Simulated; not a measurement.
# BaBr: from a guess to a relaxed structure, part 2 of 2

Where does this trial cell of BaBr go when cell and atoms are let free?

DFT PBE, scalar-relativistic, plane waves, PAW. The steps go on from the part before.

## (4) Second relaxation, mesh chosen anew

Contents of input.yaml:

```yaml
crystal:
  lattice:
    - [4.0491890262, 0.0, 0.0]
    - [0.0, 4.0491890262, 0.0]
    - [0.0, 0.0, 4.0491890262]
  atoms:
    - { symbol: Ba, position: [0.5, 0.5, 0.5] }
    - { symbol: Br, position: [0.0, 0.0, 0.0] }
basis:
  ecutwfc: 420
kpoints:
  mp_grid: { grid: [14, 14, 14] }
hamiltonian:
  xc: pbe
scf:
  occupations: { method: gaussian, width: 0.1 }
output:
  forces: true
  stress: true
  eigenvalues: true
relax:
  adjacent_minimum: "off"
  f_tol: 0.01
  max_steps: 80
  cell: { stress_tol: 0.05 }
```

The run is started by

```console
> dft run input.yaml --threads 1 --pin off --max-ram 2560MiB --backend cpu --events-out ev --progress --plain --runs-dir out
```

Standard output (excerpt; [...] marks lines left out):

```text
Warning: RAYON_NUM_THREADS=1 ignored (pool sized by the plan → 1); use --threads N
[...]
Pseudopotentials: kind: paw
Pseudopotential: Ba, paw, valence charge 10, recommended cutoff 420 eV (normal), Ba.paw
Pseudopotential: Br, paw, valence charge 7, recommended cutoff 420 eV (normal), Br.paw
Functional definition: PBE
[...]
Crystal: 2 atoms, lattice volume = 66.390 Å³
Basis set: ecut = 420 eV, 1309 PW (Γ), exchange–correlation on 60×60×60 points (8 copies of the dense FFT grid, shifted against one another)
Bands: 13, of which v1, the nominal top of the filled ones, is band 9 counted from 1 (8 counted from 0)
Symmetry: 48 space group operations
Space group: Pm-3m (ITA 221), of the structure as read, at distance tolerance 4.0e-5 Å
k-points: 120 of 2744
[...]
SCF iter   1: F=—  HF=-8735.536642 eV  |F-HF|=—  |Δ(HF+E_count)|=         —  Δρ=2.25e-3  dr2=9.00e-3  ethr=1.77e-3  ⟨swp⟩=9.6  Hψ=12345  notcnv=0
[...]
--- Stress (GPa, compression-positive) ---
        0.000205       0.000000      -0.000000
        0.000000       0.000205      -0.000000
       -0.000000      -0.000000       0.000205
  P = ⅓ Tr σ = 0.0002 GPa (0.002 kbar)
--- Band table (eV; the first three rows and the last of 120) ---
  k-point 0: bands = ["-19.4839", "-7.7566", "-4.4839", "-4.4839", "-4.4839", "4.8232", "4.8232", "4.8232", "8.8181", "8.8181", "9.1538", "13.3771", "13.3771"]
[...]
--- Relaxed structure (3 steps of the walk, 3 accepted, 1 SCFs on fresh bases) ---
  F+E_penalty+E_count = -8735.53465137 eV   max|allowed force component| = 2.087e-30 eV/Å   (the final SCF, on the basis selected at the relaxed cell)
  cell:  # Å, volume = 66.7470 Å³
    - [4.056429355704574, -4.012354050806741e-34, -3.209883240645393e-35]
    - [-4.012354050806741e-34, 4.056429355704574, 4.012354050806741e-36]
    - [0.0, 4.012354050806741e-36, 4.056429355704574]
  atoms:
    - { symbol: Ba, position: [0.5, 0.5, 0.5] }
    - { symbol: Br, position: [-3.4681609297497286e-36, 4.644858386610892e-38, 6.193144517403794e-38] }
```

It took 39 s on 1 thread of Intel Xeon Platinum 8259CL at 2.50GHz (Skylake/Cascade Lake), shared host; peak memory 0.48 GiB.

The steps of the relaxation:

```csv
step,E - E(step 1) (eV/cell),largest force component (eV/Å),pressure (GPa),volume (Å³)
1,0.0000,0.0000,0.10,66.39
2,-0.0001,0.0000,0.05,66.56
3,-0.0001,0.0000,0.00,66.75
4,-0.0001,0.0000,0.00,66.75
```

Step 1 is the start. Step 4 repeats the geometry before it on a plane-wave basis chosen anew for that cell, so its energy need not be comparable with the rows above.

|  | before | after | change |
| --- | --- | --- | --- |
| a (Å) | 4.049 | 4.056 | +0.2 % |
| b (Å) | 4.049 | 4.056 | +0.2 % |
| c (Å) | 4.049 | 4.056 | +0.2 % |
| volume (Å³/atom) | 33.20 | 33.37 | +0.5 % |
| shortest distance (Å) | 3.507 | 3.513 | +0.2 % |
| space group (0.01 Å) | Pm-3m | Pm-3m | same |

Forces and stress were held to the start's 48 operations: a distortion of lower symmetry was not tested.

## (5) Variant: mp_grid.grid [5, 5, 5], chi_scale 0.1

input.yaml, as its differences from that of step 4:

```diff
@@ -11,3 +11,3 @@
 kpoints:
-  mp_grid: { grid: [14, 14, 14] }
+  mp_grid: { grid: [5, 5, 5] }
 hamiltonian:
@@ -16,6 +16,7 @@
   occupations: { method: gaussian, width: 0.1 }
+  initial_density: { chi_scale: 0.1 }
 output:
   forces: true
+  eigenvalues: true
   stress: true
-  eigenvalues: true
 relax:
```

The run is started by

```console
> dft run input.yaml --threads 1 --pin off --max-ram 2560MiB --backend cpu --events-out ev --progress --plain --runs-dir out
```

Standard output (excerpt; [...] marks lines left out):

```text
Warning: RAYON_NUM_THREADS=1 ignored (pool sized by the plan → 1); use --threads N
[...]
[... 4 set-up lines as earlier in the session ...]
[...]
Crystal: 2 atoms, lattice volume = 66.390 Å³
Basis set: ecut = 420 eV, 1309 PW (Γ), exchange–correlation on 60×60×60 points (8 copies of the dense FFT grid, shifted against one another)
Bands: 13, of which v1, the nominal top of the filled ones, is band 9 counted from 1 (8 counted from 0)
[... 2 set-up lines as earlier in the session ...]
k-points: 10 of 125
[...]
SCF iter   1: F=—  HF=-8737.332101 eV  |F-HF|=—  |Δ(HF+E_count)|=         —  Δρ=5.25e-2  dr2=5.11e0  ethr=3.10e-3  ⟨swp⟩=7.6  Hψ=1009  notcnv=0
[...]
--- Stress (GPa, compression-positive) ---
        0.001639       0.000000       0.000000
        0.000000       0.001639      -0.000000
        0.000000      -0.000000       0.001639
  P = ⅓ Tr σ = 0.0016 GPa (0.016 kbar)
--- Band table (eV; the first three rows and the last of 10) ---
  k-point 0: bands = ["-19.2945", "-7.6537", "-4.2910", "-4.2910", "-4.2910", "4.9529", "4.9529", "4.9529", "8.9492", "8.9492", "9.3677", "13.5764", "13.5764"]
[...]
--- Relaxed structure (3 steps of the walk, 3 accepted, 1 SCFs on fresh bases) ---
  F+E_penalty+E_count = -8735.54890073 eV   max|allowed force component| = 4.404e-30 eV/Å   (the final SCF, on the basis selected at the relaxed cell)
  cell:  # Å, volume = 65.8555 Å³
    - [4.0382882156276105, 1.2358050476484762e-33, 9.62964972193618e-35]
    - [1.2358050476484762e-33, 4.0382882156276105, 0.0]
    - [9.62964972193618e-35, 0.0, 4.0382882156276105]
  atoms:
    - { symbol: Ba, position: [0.49999999999999994, 0.49999999999999994, 0.49999999999999994] }
    - { symbol: Br, position: [1.1896119049885612e-46, -6.193144516502573e-38, -1.2386289033726122e-37] }
```

Run time: 5.2 s. Hardware: 1 thread of Intel Xeon Platinum 8259CL at 2.50GHz (Skylake/Cascade Lake), shared host; peak memory 0.34 GiB.

| run | ending | energy change | pressure (GPa) | gap (eV) | force (eV/Å) | cycles | time |
| --- | --- | --- | --- | --- | --- | --- | --- |
| step 4 | converged | 0 | 0.0 | 0.00 | 0.00 | - | 39 s |
| variant | converged | -7.1 meV/atom | 0.0 | 0.00 | 0.00 | - | 5.2 s |

Changing the k-point mesh and start moves the energy by -7.1 meV/atom, and the final volume goes from 66.75 to 65.86 Å³. Sampling errors of the energy have no fixed sign. The other settings changed steer the path, not the converged energy, so the shift is the mesh's. Cost: 5.2 s against 39 s. The variant is not converged in its settings.

## (6) Outcome

This closing draws on all 2 parts. Changes of volume or cell count from the first structure of part 1.

```
                              quantity                                                                      value
symmetry at the end (tolerance 0.05 Å)                                                space group Pm-3m (No. 221)
                     conventional cell  a = 4.056 Å, b = 4.056 Å, c = 4.056 Å, α = 90.00°, β = 90.00°, γ = 90.00°
                                volume                                                              33.37 Å³/atom
              energy over the elements                                                              -1.40 eV/atom
                       gap on the mesh                                                               none (metal)
```

What this shows: The space group Pm-3m (No. 221) is kept, and the volume per atom shrinks by 20.4 % from the first guess. It lies below the elements, which doesn't yet make it stable: competing phases were not computed in this session. No finished test with a distortion of lower symmetry is shown, so the end may be a saddle point. Spin polarisation is off in the runs that give these values; a magnetic solution could lie lower.
